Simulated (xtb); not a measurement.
# GFN1-xTB run of CH3AlClFO (SMILES C[O][Al]([F])[Cl])

What is the vertical ionisation energy of CH3AlClFO at GFN1-xTB? 

The calculation is run with xtb 6.7.1.

21 further runs of the same task are left out: 21 set aside as unsound or not needed.

**1. The system as given**

CH3AlClFO has 8 atoms, charge 0, and is taken as a singlet. As SMILES, `C[O][Al]([F])[Cl]`. Geometry: relaxed at PBE0-D4/def2-TZVP. This is one conformer, not always the lowest.

Bond lengths: C1–O2 1.402 Å, O2–Al3 1.663 Å, Al3–F4 1.635 Å, Al3–Cl5 2.077 Å, C1–H6 1.094 Å, C1–H7 1.094 Å, C1–H8 1.096 Å. Angles: C1–O2–Al3 136.1°, O2–Al3–F4 119.1°, O2–Al3–Cl5 121.9°, F4–Al3–Cl5 119.0°, O2–C1–H6 109.7°, O2–C1–H7 109.7°, O2–C1–H8 112.4°, H6–C1–H7 108.2°, H6–C1–H8 108.4°, H7–C1–H8 108.4°.

**2. Energy and forces at GFN1-xTB**

File coord:

```
$coord
     -1.178244238704     -0.631924416075      2.051486680894  c
      0.583925372509     -1.140638688824      0.140217678447  o
      1.641605084462      0.342796319007     -2.420172247808  al
      3.797404647435     -1.018373408561     -4.164011515613  f
      0.301600289490      3.878095952957     -3.471048945713  cl
     -0.236971656028     -0.656490855695      3.891135063217  h
     -2.642215067452     -2.090792984286      2.055833050980  h
     -2.092871683023      1.209802664985      1.810924545229  h
$end
```

Launch:

```sh
$ xtb coord --gfn 1 --grad > xtb.out 2> xtb.err
```

Log:

```text
* xtb version 6.7.1
[...]
          :  # basis functions                  38          :
[...]
          :  # electrons                        30          :
[...]
          :  Hamiltonian                  GFN1-xTB          :
[...]
          :  net charge                          0          :
          :  unpaired electrons                  0          :
[...]
   *** convergence criteria satisfied after 10 iterations ***
[...]
         ::                     SUMMARY                     ::
         :::::::::::::::::::::::::::::::::::::::::::::::::::::
         :: total energy             -19.295459204629 Eh    ::
         :: gradient norm              0.024958788622 Eh/a0 ::
         :: HOMO-LUMO gap              4.740385585646 eV    ::
         ::.................................................::
         :: SCC energy               -19.382355667547 Eh    ::
         :: -> electrostatic           0.067441313502 Eh    ::
         :: repulsion energy           0.089141399466 Eh    ::
         :: dispersion energy         -0.002244936548 Eh    ::
         :: halogen bond corr.         0.000000000000 Eh    ::
         :: add. restraining           0.000000000000 Eh    ::
         :: total charge              -0.000000000000 e     ::
         :::::::::::::::::::::::::::::::::::::::::::::::::::::
[...]
        15        2.0000           -0.4683165             -12.7435 (HOMO)
        16                         -0.2941106              -8.0032 (LUMO)
[...]
     #   Z sym  total        # sym  WBO       # sym  WBO       # sym  WBO
 ---------------------------------------------------------------------------
     1   6 c    3.922 --     7 h    0.977     6 h    0.977     8 h    0.967
                             2 o    0.933
     2   8 o    2.202 --     3 al   1.134     1 c    0.933
     3  13 al   3.653 --     5 cl   1.338     2 o    1.134     4 f    1.092
     4   9 f    1.187 --     3 al   1.092
     5  17 cl   1.466 --     3 al   1.338
     6   1 h    1.012 --     1 c    0.977
     7   1 h    1.012 --     1 c    0.977
     8   1 h    1.006 --     1 c    0.967
 ---------------------------------------------------------------------------
[...]
          | TOTAL ENERGY              -19.295459204629 Eh   |
          | GRADIENT NORM               0.024958788622 Eh/α |
          | HOMO-LUMO GAP               4.740385585646 eV   |
           -------------------------------------------------
[...]
```

Standard error:

```text
normal termination of xtb
```

Wall time 0.03 s (1 thread of Intel Xeon 6975P-C (Granite Rapids), shared host).

**3. The doublet cation, same level**

File xcontrol:

```
$chrg 1
$spin 1
$end
```

File start.xyz:

```xyz
8

C     -0.623500    -0.334400     1.085600
O      0.309000    -0.603600     0.074200
Al     0.868700     0.181400    -1.280700
F      2.009500    -0.538900    -2.203500
Cl     0.159600     2.052200    -1.836800
H     -0.125400    -0.347400     2.059100
H     -1.398200    -1.106400     1.087900
H     -1.107500     0.640200     0.958300
```

Launch:

```sh
$ xtb start.xyz --json --grad --input xcontrol --gfn 1 --parallel 1 > out.txt
```

Log:

```text
* xtb version 6.7.1
[...]
          :  # basis functions                  38          :
[...]
          :  # electrons                        29          :
[...]
          :  Hamiltonian                  GFN1-xTB          :
[...]
          :  net charge                          1          :
          :  unpaired electrons                  1          :
[...]
   *** convergence criteria satisfied after 19 iterations ***
[...]
         ::                     SUMMARY                     ::
         :::::::::::::::::::::::::::::::::::::::::::::::::::::
         :: total energy             -18.716919264931 Eh    ::
         :: gradient norm              0.044867991600 Eh/a0 ::
         :: HOMO-LUMO gap              5.113046224879 eV    ::
         ::.................................................::
         :: SCC energy               -18.803815727853 Eh    ::
         :: -> electrostatic           0.154298050295 Eh    ::
         :: repulsion energy           0.089141399469 Eh    ::
         :: dispersion energy         -0.002244936548 Eh    ::
         :: halogen bond corr.         0.000000000000 Eh    ::
         :: add. restraining           0.000000000000 Eh    ::
         :: total charge               1.000000000110 e     ::
         :::::::::::::::::::::::::::::::::::::::::::::::::::::
[...]
        15        1.4494           -0.6864274             -18.6786 (HOMO)
        16                         -0.4985264             -13.5656 (LUMO)
[...]
     #   Z sym  total        # sym  WBO       # sym  WBO       # sym  WBO
 ---------------------------------------------------------------------------
     1   6 C    3.748 --     2 O    0.990     7 H    0.890     6 H    0.888
                             8 H    0.887
     2   8 O    2.093 --     3 Al   1.004     1 C    0.990
     3  13 Al   3.495 --     5 Cl   1.276     4 F    1.141     2 O    1.004
     4   9 F    1.228 --     3 Al   1.141
     5  17 Cl   1.450 --     3 Al   1.276
     6   1 H    0.920 --     1 C    0.888
     7   1 H    0.920 --     1 C    0.890
     8   1 H    0.934 --     1 C    0.887
 ---------------------------------------------------------------------------
[...]
          | TOTAL ENERGY              -18.716919264931 Eh   |
          | GRADIENT NORM               0.044867991600 Eh/α |
          | HOMO-LUMO GAP               5.113046224879 eV   |
           -------------------------------------------------
[...]
```

Standard error:

```text
normal termination of xtb
```

Wall time 0.032 s (1 thread of Intel Xeon 6975P-C (Granite Rapids), shared host).

**4. Outcome**

At GFN1-xTB:

| quantity | value |
| --- | --- |
| singlet CH3AlClFO: total energy | -19.29546 Eh |
| singlet CH3AlClFO: dipole moment | 2.74 D |
| singlet CH3AlClFO: HOMO energy | -12.74 eV |
| singlet CH3AlClFO: LUMO energy | -8.00 eV |
| singlet CH3AlClFO: HOMO–LUMO gap | 4.74 eV |
| singlet CH3AlClFO: dispersion energy | -5.89 kJ/mol |
| singlet CH3AlClFO: largest force on an atom | 0.753 eV/Å |
| doublet cation: total energy | -18.71692 Eh |
| doublet cation: HOMO energy (partly filled) | -18.68 eV |
| doublet cation: LUMO energy | -13.57 eV |
| doublet cation: dispersion energy | -5.89 kJ/mol |
| doublet cation: largest force on an atom | 1.446 eV/Å |
| vertical ionisation energy (to the doublet cation) | 15.743 eV |

**Reading.** Removing an electron at fixed nuclei costs 15.74 eV (1519 kJ/mol). The largest force (singlet CH3AlClFO) is 0.75 eV/Å: the shape isn't a stationary point for this species at this level. No empirical shift is applied, and without it xTB methods put this difference several eV too high. Mulliken charges (singlet CH3AlClFO) run from -0.49 on O2 to +0.65 on Al3. Mulliken charges (doublet cation) run from -0.38 on O2 to +0.76 on Al3.
